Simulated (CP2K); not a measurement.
**CH5BN2O (SMILES [H]/N=C(/N)BO): PM6**

Aim: the vertical electron affinity of CH5BN2O at PM6, from 2 runs. 

Program for the calculation: CP2K 2026.2.

### 1 The molecule

CH5BN2O has 10 atoms, charge 0, and is taken as a singlet. As SMILES, `[H]/N=C(/N)BO`. The shape is that of a PBE0-D4/def2-TZVP optimisation. This is a higher conformer, about 17 kJ/mol above the lowest found by a separate search.

Bond lengths: N1–C2 1.280 Å, C2–N3 1.368 Å, C2–B4 1.581 Å, B4–O5 1.347 Å, N1–H6 1.017 Å, N3–H7 1.007 Å, N3–H8 1.003 Å, B4–H9 1.204 Å, O5–H10 0.960 Å. Some angles: N1–C2–N3 119.9°, N1–C2–B4 124.2°, N3–C2–B4 115.9°, C2–B4–O5 116.9°, C2–N1–H6 109.5°, C2–N3–H7 117.4°, C2–N3–H8 119.2°, C2–B4–H9 122.5°, O5–B4–H9 120.6°, B4–O5–H10 114.0°.

### 2 The energy at PM6

File qs.inp:

```
&GLOBAL
    PROJECT qs
    RUN_TYPE ENERGY
    PRINT_LEVEL MEDIUM
&END GLOBAL

&FORCE_EVAL
    METHOD Quickstep
    &DFT
        # Quickstep
        &QS
            METHOD PM6
            EPS_DEFAULT 1.0E-10
            &SE
                &COULOMB
                    CUTOFF [angstrom] 50
                    RC_RANGE [angstrom] 0
                &END COULOMB
                &EXCHANGE
                    CUTOFF [angstrom] 50
                    RC_RANGE [angstrom] 0
                &END EXCHANGE
            &END SE
        &END QS
        # no periodic images
        &POISSON
            PERIODIC NONE
            POISSON_SOLVER ANALYTIC
        &END POISSON
        # self-consistent field
        &SCF
            SCF_GUESS ATOMIC
            EPS_SCF 1.0E-07
            MAX_SCF 100
            ADDED_MOS 4
            &DIAGONALIZATION
                ALGORITHM STANDARD
            &END DIAGONALIZATION
            &MIXING
                METHOD DIRECT_P_MIXING
                ALPHA 0.4
            &END MIXING
        &END SCF
        &PRINT
            &MOMENTS
                PERIODIC F
                REFERENCE COM
                MAX_MOMENT 1
            &END MOMENTS
            &MO ON
                ENERGIES T
                OCCUPATION_NUMBERS T
                NDIGITS 6
                &EACH
                    QS_SCF 0
                &END EACH
                ADD_LAST NUMERIC
            &END MO
            &HIRSHFELD OFF
            &END HIRSHFELD
        &END PRINT
    &END DFT
    # structure
    &SUBSYS
        # vacuum box
        &CELL
            ABC 15.3 16.7 13.8
            PERIODIC NONE
        &END CELL
        &COORD
            SCALED T
            N    0.39228758   0.49162575   0.45734420
            C    0.46192810   0.47385329   0.50409058
            N    0.46996078   0.40015269   0.54651087
            B    0.54131373   0.53311078   0.51943841
            O    0.53215033   0.60791916   0.48434420
            H    0.39603268   0.54922455   0.43383696
            H    0.42502614   0.35842814   0.52929348
            H    0.52940523   0.38070958   0.56616304
            H    0.60771242   0.51323054   0.55960507
            H    0.58210458   0.64157186   0.49476449
        &END COORD
    &END SUBSYS
&END FORCE_EVAL
```

On the command line:

```console
$ OMP_NUM_THREADS=1 cp2k.psmp -i qs.inp > qs.out 2>&1
```

The log of the run:

```text
CP2K| version string:                                       CP2K version 2026.2
[...]
 GLOBAL| Method name                                                        CP2K
[...]
 GLOBAL| Run type                                                         ENERGY
[...]
                             - Atoms:                                         10
[...]
                             - Spherical basis functions:                     25
[...]
 Number of electrons:                                                         28
[...]
     1 P_Mix/Diag. 0.40E+00    0.0     0.81938174       -25.5456147098 -2.55E+01
[...]
    19 DIIS/Diag.  0.93E-07    0.0     0.00000010       -32.9617286747 -4.26E-14
  *** SCF run converged in    19 steps ***
  Core-core repulsion energy [eV]:                           1960.95499796546824
  Core Hamiltonian energy [eV]:                             -1464.59434056139889
  Two-electron integral energy [eV]:                        -2786.58981789578684
  Electronic energy [eV]:                                   -2857.88924950929231
  Total energy [eV]:                                         -896.93425154382396
  Atomic reference energy [eV]:                               894.97795182715151
  Heat of formation [kcal/mol]:                               -45.11334676417754
[...]
 SE_DIPOLE| Moment [Debye]         -4.41821425      -0.50814783      -0.90632216
 SE_DIPOLE| Derivative [a.u.]       0.00000000       0.00000000       0.00000000
 ENERGY| Total FORCE_EVAL ( QS ) energy [hartree]            -32.961728674733209
[...]
```

Wall time 0.47 s (1 thread of Arm Neoverse N1, shared host); peak memory 0.14 GiB.

### 3 The doublet anion, same level

File gas.inp:

```
&GLOBAL
  PROJECT_NAME gas
  RUN_TYPE ENERGY
  PRINT_LEVEL MEDIUM
&END GLOBAL

&FORCE_EVAL
  METHOD QUICKSTEP
  &DFT
    CHARGE -1
    MULTIPLICITY 2
    SPIN_POLARIZED T
    &QS
      METHOD PM6
      EPS_DEFAULT 1.0E-10
      &SE
        &COULOMB
          CUTOFF [angstrom] 50
          RC_RANGE [angstrom] 0
        &END COULOMB
        &EXCHANGE
          CUTOFF [angstrom] 50
          RC_RANGE [angstrom] 0
        &END EXCHANGE
      &END SE
    &END QS
    &POISSON
      PERIODIC NONE
      POISSON_SOLVER ANALYTIC
    &END POISSON
    &SCF
      SCF_GUESS ATOMIC
      EPS_SCF 1.0E-07
      MAX_SCF 100
      ADDED_MOS 2
      &DIAGONALIZATION
        ALGORITHM STANDARD
      &END DIAGONALIZATION
      &MIXING
        METHOD DIRECT_P_MIXING
        ALPHA 0.4
      &END MIXING
    &END SCF
    &PRINT
      &MOMENTS
        PERIODIC F
        REFERENCE COM
        MAX_MOMENT 1
      &END MOMENTS
      &MO ON
        ENERGIES T
        OCCUPATION_NUMBERS T
        NDIGITS 6
        &EACH
          QS_SCF 0
        &END EACH
        ADD_LAST NUMERIC
      &END MO
      &HIRSHFELD OFF
      &END HIRSHFELD
    &END PRINT
  &END DFT
  &SUBSYS
    &CELL
      ABC [angstrom] 15.3 16.7 13.8
      PERIODIC NONE
    &END CELL
    &COORD
      SCALED T
      N    0.39228758   0.49162575   0.45734420
      C    0.46192810   0.47385329   0.50409058
      N    0.46996078   0.40015269   0.54651087
      B    0.54131373   0.53311078   0.51943841
      O    0.53215033   0.60791916   0.48434420
      H    0.39603268   0.54922455   0.43383696
      H    0.42502614   0.35842814   0.52929348
      H    0.52940523   0.38070958   0.56616304
      H    0.60771242   0.51323054   0.55960507
      H    0.58210458   0.64157186   0.49476449
    &END COORD
  &END SUBSYS
&END FORCE_EVAL
```

On the command line:

```console
$ OMP_NUM_THREADS=1 cp2k.psmp -i gas.inp -o gas.out
```

The log of the run:

```text
CP2K| version string:                                       CP2K version 2026.2
[...]
 GLOBAL| Method name                                                        CP2K
[...]
 GLOBAL| Run type                                                         ENERGY
[...]
                             - Atoms:                                         10
[...]
                             - Spherical basis functions:                     25
[...]
 Number of electrons:                                                         15
[...]
     1 P_Mix/Diag. 0.40E+00    0.0     0.41439708       -25.7581076751 -2.58E+01
[...]
    35 DIIS/Diag.  0.63E-07    0.0     0.00000008       -32.9792726618 -1.14E-13
  *** SCF run converged in    35 steps ***
  Core-core repulsion energy [eV]:                           1960.95499796546824
  Core Hamiltonian energy [eV]:                             -1488.15439621466680
  Two-electron integral energy [eV]:                        -2740.42449892240256
  Electronic energy [eV]:                                   -2858.36664567586786
  Total energy [eV]:                                         -897.41164771039962
  Atomic reference energy [eV]:                               894.97795182715151
  Heat of formation [kcal/mol]:                               -56.12236477050285
[...]
 SE_DIPOLE| Moment [Debye]         -1.89553230       1.55686485      -0.50170981
 SE_DIPOLE| Derivative [a.u.]       0.00000000       0.00000000       0.00000000
 ENERGY| Total FORCE_EVAL ( QS ) energy [hartree]            -32.979272661804657
[...]
```

It took 0.52 s on 1 thread of Arm Neoverse N1, shared host; peak memory 0.14 GiB.

### 4 Summary of results

At PM6:

```
                                         quantity           value
                    singlet CH5BN2O: total energy    -32.96173 Eh
                   singlet CH5BN2O: dipole moment          4.54 D
                     singlet CH5BN2O: HOMO energy        -9.27 eV
                     singlet CH5BN2O: LUMO energy        -0.21 eV
                   singlet CH5BN2O: HOMO–LUMO gap         9.05 eV
               singlet CH5BN2O: heat of formation  -45.1 kcal/mol
                      doublet anion: total energy    -32.97927 Eh
doublet anion: HOMO energy (highest over α and β)        -0.74 eV
 doublet anion: LUMO energy (lowest over α and β)         6.31 eV
                 doublet anion: heat of formation  -56.1 kcal/mol
vertical electron affinity (to the doublet anion)        0.477 eV
```

What this shows: At fixed nuclei the extra electron is bound by 0.48 eV (11.0 kcal/mol). A minimal valence basis can't be trusted even for the sign of an electron affinity.
